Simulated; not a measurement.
# C2H7SSb: atomisation energy from a Python script

How much energy holds C2H7SSb together? The task is an atomisation energy, for C2H7SSb.

All numbers are computed with an electronic-structure code, driven from Python. Level of theory: r2SCAN0/def2-SVP.

## 1. The system

Bond lengths: C1–C2 1.464 Å, C2–S3 1.797 Å, C2–Sb4 2.226 Å, C1–H5 1.106 Å, C1–H6 1.162 Å, C1–H7 1.119 Å, C2–H8 1.066 Å, S3–H9 1.410 Å, Sb4–H10 1.719 Å, Sb4–H11 1.785 Å. Angles (14 of 16 angles, heavy atoms first): C1–C2–S3 109.5°, C1–C2–Sb4 109.3°, S3–C2–Sb4 108.8°, C1–C2–H8 111.1°, S3–C2–H8 108.8°, Sb4–C2–H8 109.3°, C2–C1–H5 115.0°, C2–C1–H6 111.9°, C2–C1–H7 112.3°, C2–S3–H9 95.3°, C2–Sb4–H10 91.2°, C2–Sb4–H11 88.9°, H5–C1–H6 106.1°, H5–C1–H7 105.8°.

No structure file is read: the coordinates are typed or built in the script.

## 2. The code

File tae.py:

```python
'''Energy to split C2H7SSb into its atoms.'''

from collections import Counter

import dft as az


def total_energy(molecule, charge=0, unpaired=0):
    calc = molecule.calculation().basis(gaussian='def2-SVP').functional('r2scan0')
    if charge:
        calc = calc.charge(charge)
    if unpaired:
        calc = calc.spin('collinear', total=unpaired)
    report = calc.run(threads=1, backend='cpu').report
    if report['published_state_doubts']:
        print('  doubts:', report['published_state_doubts'])
    return report['free_energy_ev']

geometry_ang = [
    ('C', (-0.7513, 0.8765, -0.1636)),
    ('C', (-0.2626, -0.3814, 0.4038)),
    ('S', (0.3567, -0.0884, 2.0656)),
    ('Sb', (1.3998, -1.1608, -0.8551)),
    ('H', (0.009, 1.6746, -0.2566)),
    ('H', (-1.6171, 1.3286, 0.4656)),
    ('H', (-1.1802, 0.7428, -1.1882)),
    ('H', (-1.0398, -1.1093, 0.4501)),
    ('H', (0.6492, -1.4408, 2.3356)),
    ('H', (2.1178, 0.3994, -0.9377)),
    ('H', (0.384, -0.8981, -2.299)),
]
mol = az.Crystal.molecule()
for symbol, xyz in geometry_ang:
    mol = mol.atom(symbol, xyz)

# unpaired electrons of the ground-state atoms
unpaired = {'C': 2, 'S': 2, 'Sb': 3, 'H': 1}
counts = Counter(site.symbol for site in mol.cartesian_sites)
atom_energy = {s: total_energy(az.Crystal.molecule().atom(s, (0, 0, 0)), 0, unpaired[s]) for s in counts}
whole = total_energy(mol, 0, 0)
for s, e in atom_energy.items():
    print(f'{s:2s} x{counts[s]}  {e:14.5f} eV')
print(f'C2H7SSb: {whole:.5f} eV')
split = sum(counts[s] * e for s, e in atom_energy.items()) - whole
print(f'atomisation energy (no zero-point term): {96.485332 * split:.1f} kJ/mol, {split / sum(counts.values()):.3f} eV an atom')
```

## 3. The input behind the calls

The engine receives this input (first run):

```yaml
crystal:
  periodic: [false, false, false]
  atoms:
    - { symbol: C, position_ang: [0.0, 0.0, 0.0] }
basis:
  gaussian:
    orbitals: def2-SVP
hamiltonian:
  xc: r2scan0
magnetization:
  spin_polarized: true
  initial_magnetization: 2.0
```

## 4. Running it

On the command line:

```console
$ python tae.py
```

Standard output:

```text
C  x2     -1028.27257 eV
S  x1    -10828.75522 eV
Sb x1     -6538.33614 eV
H  x7       -13.58464 eV
C2H7SSb: -19554.51639 eV
atomisation energy (no zero-point term): 3453.0 kJ/mol, 3.253 eV an atom
```

It took 11 s on 1 thread of Arm Neoverse V1, shared host; peak memory 0.32 GiB.

## 5. What changed from run to run

The engine's inputs for some of the other runs:

Run 2, against run 1:

```diff
@@ -4 +4 @@
-    - { symbol: C, position_ang: [0.0, 0.0, 0.0] }
+    - { symbol: S, position_ang: [0.0, 0.0, 0.0] }
```

Run 3, against run 1:

```diff
@@ -4 +4 @@
-    - { symbol: C, position_ang: [0.0, 0.0, 0.0] }
+    - { symbol: Sb, position_ang: [0.0, 0.0, 0.0] }
@@ -12 +12 @@
-  initial_magnetization: 2.0
+  initial_magnetization: 3.0
```

Run 5, against run 1:

```diff
@@ -4 +4,11 @@
-    - { symbol: C, position_ang: [0.0, 0.0, 0.0] }
+    - { symbol: C, position_ang: [-0.7513, 0.8765, -0.1636] }
+    - { symbol: C, position_ang: [-0.2626, -0.3814, 0.4038] }
+    - { symbol: S, position_ang: [0.3567, -0.0884, 2.0656] }
+    - { symbol: Sb, position_ang: [1.3998, -1.1608, -0.8551] }
+    - { symbol: H, position_ang: [0.009, 1.6746, -0.2566] }
+    - { symbol: H, position_ang: [-1.6171, 1.3286, 0.4656] }
+    - { symbol: H, position_ang: [-1.1802, 0.7428, -1.1882] }
+    - { symbol: H, position_ang: [-1.0398, -1.1093, 0.4501] }
+    - { symbol: H, position_ang: [0.6492, -1.4408, 2.3356] }
+    - { symbol: H, position_ang: [2.1178, 0.3994, -0.9377] }
+    - { symbol: H, position_ang: [0.384, -0.8981, -2.299] }
@@ -10,3 +19,0 @@
-magnetization:
-  spin_polarized: true
-  initial_magnetization: 2.0
```

## 6. The runs side by side

From the records of these 5 runs:

```
run   system  unpaired or total moment  energy (eV)  <S²>  SCF cycles  CPU time (s)
  1        C                         2   -1028.2726  2.00          10          0.46
  2        S                         2  -10828.7552  2.00          14          0.68
  3       Sb                         3   -6538.3361  3.75          11           1.1
  4        H                         1     -13.5846  0.75           6          0.29
  5  C2H7SSb                   not set  -19554.5164  0.00          17           8.4
```

Totals carry meaning only in balanced differences at one level of theory.

## 7. Summary of results

```
                         quantity          value
atomisation energy, no zero point  3453.0 kJ/mol
                    runs compared              5
```

In words: Zero-point motion and spin-orbit terms of the atoms are left out, and both would lower it. 3453.0 kJ/mol from the electronic energies, without the zero-point term. Caveats:
- The geometry is a force-field or estimated start, not a minimum of this method, and the basis set is short of its limit. All parts are taken at fixed geometry, without zero-point energy.
- def2 sets replace the cores of elements past krypton by effective core potentials.
- The spin-orbit lowering of heavy atoms is left out.
